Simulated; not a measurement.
# SrInH3: a trial structure relaxed, part 2 of 3

Where does this trial cell of SrInH3 go when cell and atoms are let free?

DFT PBE, scalar-relativistic, plane waves, PAW.

**3. Final relaxation**

File input.yaml:

```yaml
crystal:
  lattice:
    - [4.03446711, 0.0, 0.0]
    - [0.0, 4.03446711, 0.0]
    - [0.0, 0.0, 4.53416895]
  atoms:
    - { symbol: Sr, position: [0.5, 0.5, 0.5] }
    - { symbol: In, position: [0.0, 0.0, 0.0] }
    - { symbol: H, position: [0.0, 0.0, 0.5] }
    - { symbol: H, position: [0.0, 0.5, 0.0] }
    - { symbol: H, position: [0.5, 0.0, 0.0] }
basis:
  ecutwfc: 420
kpoints:
  mp_grid: { grid: [10, 10, 8] }
hamiltonian:
  xc: pbe
scf:
  occupations: { method: gaussian, width: 0.1 }
output:
  forces: true
  stress: true
  eigenvalues: true
  write_density: true
  write_potential: true
  elf: true
  volumetric_format: npy
relax:
  adjacent_minimum: "off"
  f_tol: 0.01
  max_steps: 80
  cell: { stress_tol: 0.05 }
```

Started as:

```console
> dft run input.yaml --threads 1 --pin off --max-ram 2560MiB --backend cpu --events-out ev --progress --plain --runs-dir out
```

What it wrote:

```text
Warning: RAYON_NUM_THREADS=1 ignored (pool sized by the plan → 1); use --threads N
Engine: dft, aarch64-unknown-linux-gnu
Pseudopotentials: kind: paw
Pseudopotential: Sr, paw, valence charge 10, recommended cutoff 420 eV (normal), Sr.paw
Pseudopotential: In, paw, valence charge 13, recommended cutoff 420 eV (normal), In.paw
Pseudopotential: H, paw, valence charge 1, recommended cutoff 420 eV (normal), H.paw
Functional definition: PBE
  parameter kappa = 0.804
  parameter beta = 0.06672455060314922
  exchange = pbe_x(kappa = kappa, mu = beta*pi^2/3)
  correlation = pbe_c(beta = beta)
Crystal: 5 atoms, lattice volume = 73.802 Å³
Basis set: ecut = 420 eV, 1439 PW (Γ), exchange–correlation on 54×54×64 points (8 copies of the dense FFT grid, shifted against one another)
Bands: 18, of which v1, the nominal top of the filled ones, is band 13 counted from 1 (12 counted from 0)
Symmetry: 16 space group operations
Space group: P4/mmm (ITA 123), of the structure as read, at distance tolerance 4.2e-5 Å
k-points: 105 of 800
Non-local potential: Sr, projectors of the file, l = 0: 3, l = 1: 2, l = 2: 2
Non-local potential: In, projectors of the file, l = 0: 2, l = 1: 2, l = 2: 2, l = 3: 2
Non-local potential: H, projectors of the file, l = 0: 2, l = 1: 1
PAW form: soft (Blöchl's): semilocal exchange-correlation on the pseudo side does not see the compensation charge
PAW one-centre angular grid: Sr, 110 points (default); XC on 64 Gauss nodes
PAW one-centre angular grid: In, 590 points (default); XC on 64 Gauss nodes
PAW one-centre angular grid: H, 110 points (default); XC on 64 Gauss nodes
Initial density: superposition of atomic densities (neutral atoms: chi_scale 0, normalization atom), corrected by the library's trained network
Initial wavefunctions: pseudopotential atomic-orbital guess
Functional: x = pbe(κ = 0.804, μ = 0.2195149727645171), c = pbe(β = 0.06672455060314922)
SCF iter   1: F=—  HF=-9189.210208 eV  |F-HF|=—  |Δ(HF+E_count)|=         —  Δρ=4.87e-3  dr2=4.12e-2  ethr=1.77e-3  ⟨swp⟩=7.9  Hψ=11896  notcnv=0
preconditioner: auto → Kerker (q_TF=auto, 2.293 Å⁻¹)  [metal: Δε(μ)=0.008 eV  Ē_g=14.885 eV  σ=0.100 eV  W_gap=0.05  n_scr=18 (ndim 8)  ℏωp=21.2 eV  f_vac=0.000  D(μ)=1.73/eV (n_scr^D=6)]
SCF iter   2: F=—  HF=-9189.205271 eV  |F-HF|=—  |Δ(HF+E_count)|=   4.94e-3  Δρ=3.17e-3  dr2=1.48e-2  ethr=1.59e-4  ⟨swp⟩=1.2  Hψ=2777  notcnv=0
SCF iter   3: F=—  HF=-9189.203011 eV  |F-HF|=—  |Δ(HF+E_count)|=   2.26e-3  Δρ=8.54e-4  dr2=1.08e-3  ethr=5.69e-5  ⟨swp⟩=2.0  Hψ=2198  notcnv=0
SCF iter   4: F=—  HF=-9189.202942 eV  |F-HF|=—  |Δ(HF+E_count)|=   6.87e-5  Δρ=3.53e-4  dr2=9.78e-5  ethr=4.17e-6  ⟨swp⟩=2.2  Hψ=2358  notcnv=0
SCF iter   5: F=—  HF=-9189.202960 eV  |F-HF|=—  |Δ(HF+E_count)|=   1.72e-5  Δρ=7.54e-5  dr2=4.03e-6  ethr=3.76e-7  ⟨swp⟩=2.7  Hψ=2919  notcnv=0  defer=7
SCF iter   6: F=—  HF=-9189.202960 eV  |F-HF|=—  |Δ(HF+E_count)|=   1.43e-7  Δρ=1.59e-5  dr2=3.09e-7  ethr=1.55e-8  ⟨swp⟩=2.1  Hψ=2772  notcnv=0  defer=8
SCF iter   7: F=-9189.202960 eV  HF=-9189.202960 eV  |F-HF|=1.85e-9  |Δ(HF+E_count)|=   1.74e-7  Δρ=4.18e-6  dr2=2.91e-8  ethr=3.85e-10  ⟨swp⟩=13.8  Hψ=15876  notcnv=0
SCF 1 converged in 7 iterations: F = -9189.202960 eV  dr2 = 2.91e-8
relax step   1: F+E_penalty+E_count = -9189.20295989 eV  Δ(F+E_penalty+E_count) = +0.000e0 eV  max|allowed force component| = 2.001e-29 eV/Å  Δτ_max = 0.0000 Å  P = +2.205 GPa  Ω = 73.802 Å³  (7 SCF iters, dr2 threshold 1.00e-7 eV, accepted)
Crystal: 5 atoms, lattice volume = 79.585 Å³
Basis set: ecut = 420 eV, 1551 PW (Γ), exchange–correlation on 54×54×64 points (8 copies of the dense FFT grid, shifted against one another)
Initial density: handed on by an earlier stage of this run
Initial wavefunctions: those handed on with the density
iter 1 solved again at ethr=1.19e-4 eV; its pass at ethr=3.10e-3 eV (dr2=3.09e-2 eV) is discarded
SCF iter   1: F=—  HF=-9189.240864 eV  |F-HF|=—  |Δ(HF+E_count)|=         —  Δρ=4.12e-3  dr2=3.19e-2  ethr=1.19e-4  ⟨swp⟩=1.0  Hψ=12339  notcnv=0
preconditioner: auto → Kerker (q_TF=auto, 2.264 Å⁻¹)  [metal: Δε(μ)=0.020 eV  Ē_g=14.687 eV  σ=0.100 eV  W_gap=0.11  n_scr=18 (ndim 8)  ℏωp=20.4 eV  f_vac=0.000  D(μ)=1.67/eV (n_scr^D=6)]
SCF iter   2: F=—  HF=-9189.233302 eV  |F-HF|=—  |Δ(HF+E_count)|=   7.56e-3  Δρ=2.44e-3  dr2=1.19e-2  ethr=1.19e-4  ⟨swp⟩=1.2  Hψ=1963  notcnv=0
SCF iter   3: F=—  HF=-9189.229550 eV  |F-HF|=—  |Δ(HF+E_count)|=   3.75e-3  Δρ=4.76e-4  dr2=4.69e-4  ethr=4.57e-5  ⟨swp⟩=2.0  Hψ=2277  notcnv=0
SCF iter   4: F=—  HF=-9189.229470 eV  |F-HF|=—  |Δ(HF+E_count)|=   8.01e-5  Δρ=1.76e-4  dr2=4.47e-5  ethr=1.80e-6  ⟨swp⟩=2.9  Hψ=3030  notcnv=0
SCF iter   5: F=—  HF=-9189.229476 eV  |F-HF|=—  |Δ(HF+E_count)|=   6.68e-6  Δρ=5.27e-5  dr2=5.11e-6  ethr=1.72e-7  ⟨swp⟩=2.3  Hψ=2627  notcnv=0
SCF iter   6: F=-9189.229477 eV  HF=-9189.229477 eV  |F-HF|=1.44e-7  |Δ(HF+E_count)|=   6.46e-7  Δρ=1.62e-5  dr2=4.44e-7  ethr=1.92e-9  ⟨swp⟩=9.6  Hψ=16099  notcnv=0
SCF 2 converged in 6 iterations: F = -9189.229477 eV  dr2 = 4.44e-7
relax step   2: F+E_penalty+E_count = -9189.22947672 eV  Δ(F+E_penalty+E_count) = -2.652e-2 eV  max|allowed force component| = 8.085e-29 eV/Å  Δτ_max = 0.0000 Å  P = -0.643 GPa  Ω = 79.585 Å³  energy of the carried Pulay correction = -3.525e-3 eV  (6 SCF iters, dr2 threshold 5.00e-7 eV, accepted)
Crystal: 5 atoms, lattice volume = 78.429 Å³
Basis set: ecut = 420 eV, 1527 PW (Γ), exchange–correlation on 54×54×64 points (8 copies of the dense FFT grid, shifted against one another)
iter 1 solved again at ethr=3.24e-6 eV; its pass at ethr=3.10e-3 eV (dr2=8.43e-4 eV) is discarded
SCF iter   1: F=—  HF=-9189.235964 eV  |F-HF|=—  |Δ(HF+E_count)|=         —  Δρ=7.05e-4  dr2=8.42e-4  ethr=3.24e-6  ⟨swp⟩=2.8  Hψ=12517  notcnv=0
preconditioner: auto → Kerker (q_TF=auto, 2.270 Å⁻¹)  [metal: Δε(μ)=0.010 eV  Ē_g=14.566 eV  σ=0.100 eV  W_gap=0.05  n_scr=18 (ndim 8)  ℏωp=20.5 eV  f_vac=0.000  D(μ)=2.21/eV (n_scr^D=18)]
SCF iter   2: F=—  HF=-9189.235765 eV  |F-HF|=—  |Δ(HF+E_count)|=   1.99e-4  Δρ=4.11e-4  dr2=2.97e-4  ethr=3.24e-6  ⟨swp⟩=1.7  Hψ=2379  notcnv=0
SCF iter   3: F=—  HF=-9189.235627 eV  |F-HF|=—  |Δ(HF+E_count)|=   1.38e-4  Δρ=9.89e-5  dr2=1.92e-5  ethr=1.14e-6  ⟨swp⟩=2.0  Hψ=2267  notcnv=0
SCF iter   4: F=—  HF=-9189.235623 eV  |F-HF|=—  |Δ(HF+E_count)|=   3.72e-6  Δρ=3.37e-5  dr2=1.77e-6  ethr=7.38e-8  ⟨swp⟩=3.0  Hψ=3173  notcnv=0
SCF iter   5: F=-9189.235623 eV  HF=-9189.235623 eV  |F-HF|=5.31e-8  |Δ(HF+E_count)|=   1.12e-7  Δρ=9.13e-6  dr2=2.07e-7  ethr=1.92e-9  ⟨swp⟩=11.9  Hψ=15837  notcnv=0
SCF 3 converged in 5 iterations: F = -9189.235623 eV  dr2 = 2.07e-7
relax step   3: F+E_penalty+E_count = -9189.23562325 eV  Δ(F+E_penalty+E_count) = -6.147e-3 eV  max|allowed force component| = 3.395e-30 eV/Å  Δτ_max = 0.0000 Å  P = -0.158 GPa  Ω = 78.429 Å³  energy of the carried Pulay correction = -2.895e-3 eV  (5 SCF iters, dr2 threshold 5.00e-7 eV, accepted)
[... 11 lines left out ...]
relax step   4: F+E_penalty+E_count = -9189.24668141 eV  Δ(F+E_penalty+E_count) = -1.106e-2 eV  max|allowed force component| = 1.261e-29 eV/Å  Δτ_max = 0.0000 Å  P = +0.374 GPa  Ω = 77.076 Å³  energy of the carried Pulay correction = -2.250e-3 eV  (6 SCF iters, dr2 threshold 5.00e-7 eV, accepted)
[... 11 lines left out ...]
relax step   5: F+E_penalty+E_count = -9189.26131298 eV  Δ(F+E_penalty+E_count) = -1.463e-2 eV  max|allowed force component| = 4.941e-30 eV/Å  Δτ_max = 0.0000 Å  P = +0.834 GPa  Ω = 76.079 Å³  energy of the carried Pulay correction = -1.963e-3 eV  (6 SCF iters, dr2 threshold 5.00e-7 eV, accepted)
[... 11 lines left out ...]
relax step   6: F+E_penalty+E_count = -9189.25704210 eV  Δ(F+E_penalty+E_count) = +4.271e-3 eV  max|allowed force component| = 8.628e-30 eV/Å  Δτ_max = 0.0000 Å  P = -0.809 GPa  Ω = 79.701 Å³  energy of the carried Pulay correction = -4.166e-3 eV  (6 SCF iters, dr2 threshold 5.00e-7 eV, rejected (line search))
[... 12 lines left out ...]
relax step   7: F+E_penalty+E_count = -9189.26475051 eV  Δ(F+E_penalty+E_count) = -3.438e-3 eV  max|allowed force component| = 8.086e-31 eV/Å  Δτ_max = 0.0000 Å  P = +0.028 GPa  Ω = 77.763 Å³  energy of the carried Pulay correction = -2.972e-3 eV  (8 SCF iters, accepted)
[... 11 lines left out ...]
relax step   8: F+E_penalty+E_count = -9189.26904635 eV  Δ(F+E_penalty+E_count) = -4.296e-3 eV  max|allowed force component| = 5.522e-31 eV/Å  Δτ_max = 0.0000 Å  P = +0.046 GPa  Ω = 77.763 Å³  stress off target by 5.51e-2 GPa  SCF on the basis re-selected at this cell (its energy is not comparable with the rows above)  (6 SCF iters)
[... 10 lines left out ...]
relax step   9: F+E_penalty+E_count = -9189.26900946 eV  Δ(F+E_penalty+E_count) = +3.689e-5 eV  max|allowed force component| = 5.187e-30 eV/Å  Δτ_max = 0.0000 Å  P = +0.002 GPa  Ω = 77.858 Å³  energy of the carried Pulay correction = -5.353e-5 eV  (5 SCF iters, dr2 threshold 7.59e-9 eV, accepted)
iter 1 solved again at ethr=9.30e-7 eV; its pass at ethr=3.10e-3 eV (dr2=2.42e-4 eV) is discarded
SCF iter   1: F=—  HF=-9189.269069 eV  |F-HF|=—  |Δ(HF+E_count)|=         —  Δρ=2.89e-6  dr2=2.21e-9  ethr=9.30e-7  ⟨swp⟩=3.5  Hψ=17288  notcnv=0
eigensolver tolerance schedule: the retry pair's looser diagonalisation over-reported the residual by 109595.51 of it (diagonalisation noise at an unbounded share of the residual, at the tolerance the schedule requests for it); recorded, not acted on — ethr = c·dr2/N_el stays at c = 1.0e-1
preconditioner: auto → Kerker (q_TF=auto, 2.272 Å⁻¹)  [metal: Δε(μ)=0.026 eV  Ē_g=14.656 eV  σ=0.100 eV  W_gap=0.14  n_scr=18 (ndim 8)  ℏωp=20.6 eV  f_vac=0.000  D(μ)=1.45/eV (n_scr^D=6)]
SCF iter   2: F=—  HF=-9189.269056 eV  |F-HF|=—  |Δ(HF+E_count)|=   1.26e-5  Δρ=1.79e-6  dr2=1.04e-9  ethr=8.48e-12  ⟨swp⟩=4.7  Hψ=5718  notcnv=0
SCF iter   3: F=—  HF=-9189.269056 eV  |F-HF|=—  |Δ(HF+E_count)|=  5.89e-10  Δρ=9.94e-7  dr2=3.80e-10  ethr=4.01e-12  ⟨swp⟩=2.0  Hψ=2413  notcnv=0
SCF iter   4: F=—  HF=-9189.269056 eV  |F-HF|=—  |Δ(HF+E_count)|=  4.89e-10  Δρ=2.54e-7  dr2=6.95e-11  ethr=1.46e-12  ⟨swp⟩=2.0  Hψ=2821  notcnv=0
SCF iter   5: F=-9189.269056 eV  HF=-9189.269056 eV  |F-HF|=5.46e-12  |Δ(HF+E_count)|=  1.27e-11  Δρ=1.45e-7  dr2=1.15e-11  ethr=1.00e-12  ⟨swp⟩=7.4  Hψ=9986  notcnv=0
SCF 10 converged in 5 iterations: F = -9189.269056 eV  dr2 = 1.15e-11
relax step  10: F+E_penalty+E_count = -9189.26905613 eV  Δ(F+E_penalty+E_count) = -4.667e-5 eV  max|allowed force component| = 1.250e-29 eV/Å  Δτ_max = 0.0000 Å  P = +0.002 GPa  Ω = 77.858 Å³  stress off target by 6.03e-3 GPa  SCF on the basis re-selected at this cell (its energy is not comparable with the rows above)  (5 SCF iters)
basis re-selected at this cell: Δ(F+E_penalty+E_count) = -4.667e-5 eV, ΔP = +0.000 GPa vs the last step (what re-selecting the basis moved, of the pressure what is left beyond the Pulay correction that the steps carried, after the strain that the cell walked since its last selection, with what the two solves' SCF thresholds leave and, on support functions, any second-order correction that the steps lacked; it is no measure of the basis error at this ecutwfc). This SCF's stress stands 6.03e-3 GPa from its target on what of the cell is left free (relax.cell.stress_tol is 5.00e-2 GPa) and its largest allowed force component is 1.25e-29 eV/Å (relax.f_tol is 1.00e-2 eV/Å): within both
SCF converged after 5 iterations
Free energy (F): -9189.269056 eV
Harris-Foulkes:  -9189.269056 eV  (|F-HF|=5.46e-12)
Internal energy: -9189.261803 eV  (E = F + TS)
E sigma→0 (E₀):  -9189.265429 eV
Entropy (-TS):   -0.007254 eV (-1.451 meV/atom)
Fermi energy:    8.379799 eV
--- Per-component energies (eV) ---
  E_band       = -161.369265
  E_kinetic    = 524.384267
  E_local      = -1963.014810  (includes V_loc(G=0)·N_el)
  E_nonlocal   = 571.986612
  E_hartree    = 671.865383
  E_xc         = -415.130964
  E_vxc        = -295.599646  (∫ρ·V_xc dr)
  E_paw        = -6849.124248  (= ΣΔE_a)
  E_vpaw       = -342.853300  (= ΣTr[D̂ρ^β])
  E_aug_tail   = -0.003094  (compensation charges beyond the density's cutoff)
  E_ewald      = -1730.224950
  E_smearing   = -0.007254  (= −TS)
  E_closure    = -0.000000  (closes the sum)
  Σ components = -9189.269056   (vs F -9189.269056, Δ=0.00e0)
--- Forces (eV/Å), atoms counted from 1 ---
  atom   1  Sr     0.00000000     0.00000000     0.00000000
  atom   2  In    -0.00000000    -0.00000000     0.00000000
  atom   3  H     -0.00000000    -0.00000000     0.00000000
  atom   4  H      0.00000000    -0.00000000     0.00000000
  atom   5  H      0.00000000     0.00000000     0.00000000
  max |Σ_I F_I| component: 1.64e-29 eV/Å
--- Stress (GPa, compression-positive) ---
       -0.000026       0.000000       0.000000
        0.000000      -0.000026       0.000000
        0.000000       0.000000       0.006028
  P = ⅓ Tr σ = 0.0020 GPa (0.020 kbar)
--- Band table (eV; the first three rows and the last of 105) ---
  k-point 0: bands = ["-28.8667", "-10.8095", "-10.8095", "-10.8031", "-6.8056", "-6.7847", "-6.6111", "-6.6111", "-6.6100", "-1.4202", "4.9080", "4.9888", "8.9148", "8.9148", "9.0866", "10.7805", "10.9502", "11.0643"]
  k-point 1: bands = ["-28.8659", "-10.8240", "-10.8080", "-10.8080", "-6.7873", "-6.7841", "-6.6124", "-6.6124", "-6.6097", "-1.2888", "4.5338", "4.9796", "8.8237", "8.8237", "8.9214", "10.5801", "10.8933", "11.6939"]
  k-point 2: bands = ["-28.8639", "-10.8738", "-10.8046", "-10.8046", "-6.7825", "-6.7429", "-6.6158", "-6.6158", "-6.6090", "-0.9087", "3.4714", "5.1730", "8.6126", "8.6126", "9.1333", "9.8101", "11.1727", "11.7501"]
  k-point 104: bands = ["-28.8522", "-10.9030", "-10.8927", "-10.8927", "-6.6299", "-6.6299", "-6.6263", "-6.6176", "-6.6119", "2.3430", "2.4099", "2.4099", "3.5870", "10.0489", "10.0489", "10.0674", "12.5540", "12.6569"]
--- Relaxed structure (8 steps of the walk, 7 accepted, 2 SCFs on fresh bases) ---
  F+E_penalty+E_count = -9189.26905613 eV   max|allowed force component| = 1.250e-29 eV/Å   (the final SCF, on the basis selected at the relaxed cell)
  cell:  # Å, volume = 77.8583 Å³
    - [4.289920763923165, -2.2460446895430612e-33, 0.0]
    - [-2.2460446895430612e-33, 4.289920763923165, 0.0]
    - [0.0, 0.0, 4.230643546355635]
  atoms:
    - { symbol: Sr, position: [0.5, 0.5, 0.5] }
    - { symbol: In, position: [9.204273012456506e-35, 3.7219872230273875e-35, 0.0] }
    - { symbol: H, position: [2.7590442360677975e-34, -2.1518904085038106e-35, 0.5] }
    - { symbol: H, position: [-2.8127482601275118e-34, 0.5, 0.0] }
    - { symbol: H, position: [0.5, 1.2419055563808786e-35, 0.0] }
```

It took 84 s on 1 thread of Arm Neoverse V2, shared host; peak memory 0.43 GiB.

The steps of the relaxation:

```
step  E - E(step 1) (eV/cell)  largest force component (eV/Å)  pressure (GPa)  volume (Å³)
   1                   0.0000                          0.0000            2.20        73.80
   2                  -0.0265                          0.0000           -0.64        79.59
   3                  -0.0327                          0.0000           -0.16        78.43
   4                  -0.0437                          0.0000            0.37        77.08
   5                  -0.0584                          0.0000            0.83        76.08
   6                  -0.0541                          0.0000           -0.81        79.70
   7                  -0.0618                          0.0000            0.03        77.76
   8                  -0.0661                          0.0000            0.05        77.76
   9                  -0.0660                          0.0000            0.00        77.86
  10                  -0.0661                          0.0000            0.00        77.86
```

Step 1 is the start. Steps 8, 10 each repeat the geometry before them on a plane-wave basis chosen anew, so the energy can jump there without any move. Step 6 was tried and not accepted.

|  | before | after | change |
| --- | --- | --- | --- |
| a (Å) | 4.034 | 4.290 | +6.3 % |
| b (Å) | 4.034 | 4.290 | +6.3 % |
| c (Å) | 4.534 | 4.231 | -6.7 % |
| volume (Å³/atom) | 14.76 | 15.57 | +5.5 % |
| shortest distance (Å) | 2.017 | 2.115 | +4.9 % |
| space group (0.01 Å) | P4/mmm | P4/mmm | same |

The run keeps the 16 symmetry operations of the start, so it could not have lowered the symmetry.

Density in a lattice plane of the grid's cell (edges 4.29 and 4.23 Å, at 0.000 of the third edge), which holds In and H.

Values in e/Å³, 12 rows by 12 columns:
```
 7.87  4.83  1.39  0.37  0.27  0.45  0.71  0.45  0.27  0.37  1.39  4.83
 2.21  1.43  0.53  0.22  0.16  0.19  0.23  0.19  0.16  0.22  0.53  1.43
 0.49  0.38  0.22  0.13  0.09  0.09  0.09  0.09  0.09  0.13  0.22  0.38
 0.35  0.28  0.16  0.09  0.06  0.05  0.05  0.05  0.06  0.09  0.16  0.28
 0.75  0.45  0.19  0.09  0.05  0.04  0.04  0.04  0.05  0.09  0.19  0.45
 1.66  0.70  0.22  0.09  0.05  0.04  0.03  0.04  0.05  0.09  0.22  0.70
 0.75  0.45  0.19  0.09  0.05  0.04  0.04  0.04  0.05  0.09  0.19  0.45
 0.35  0.28  0.16  0.09  0.06  0.05  0.05  0.05  0.06  0.09  0.16  0.28
 0.49  0.38  0.22  0.13  0.09  0.09  0.09  0.09  0.09  0.13  0.22  0.38
 2.21  1.43  0.53  0.22  0.16  0.19  0.23  0.19  0.16  0.22  0.53  1.43
 7.87  4.83  1.39  0.37  0.27  0.45  0.71  0.45  0.27  0.37  1.39  4.83
13.00  7.77  2.12  0.46  0.34  0.73  1.66  0.73  0.34  0.46  2.12  7.77
```
Columns run along the first of these edges and rows up along the second, over one cell in 12 and 12 even steps from the bottom left corner. Atoms in the plane (fractional): In at (0.00, 0.00), H at (0.00, 0.50), H at (0.50, 0.00).

ELF in the same plane.

Ten even steps from ' ' (0.00) to '@' (1.00):
```
      ..::::::--++%%@@@@@@@@@@%%++--::::::..    
    ..::::::::--++##@@@@@@@@@@##++--::::::::..  
....::::::::::--==**%%@@@@@@%%**==--::::::::::..
::::::::::::::::--==**######**==--::::::::::::::
::::::::::::::::::::--======--::::::::::::::::::
----------::::::......::::::......::::::--------
##****++==--::......................::--==++****
@@@@%%%%**==--::....          ....::--==**%%%%@@
@@@@@@@@%%**--::....          ....::--**%%@@@@@@
@@@@@@@@%%**==::....          ....::==**%%@@@@@@
@@@@@@@@%%**--::....          ....::--**%%@@@@@@
@@@@%%%%**==--::....          ....::--==**%%%%@@
##****++==--::......................::--==++****
----------::::::......::::::......::::::--------
::::::::::::::::::::--======--::::::::::::::::::
::::::::::::::::--==**######**==--::::::::::::::
....::::::::::--==**%%@@@@@@%%**==--::::::::::..
    ..::::::::--++##@@@@@@@@@@##++--::::::::..  
      ..::::::--++%%@@@@@@@@@@%%++--::::::..    
        ::::::--++%%@@@@@@@@@@%%++--::::::      
```
Columns run along the first of these edges and rows up along the second, over one cell in 24 and 20 even steps from the bottom left corner. Atoms in the plane (fractional): In at (0.00, 0.00), H at (0.00, 0.50), H at (0.50, 0.00).

Both are smooth fields of the valence electrons: close to the nuclei they are not physical.

The highest ELF values outside the cores: 1.00 at H.

(Continued in part 3 of 3.)
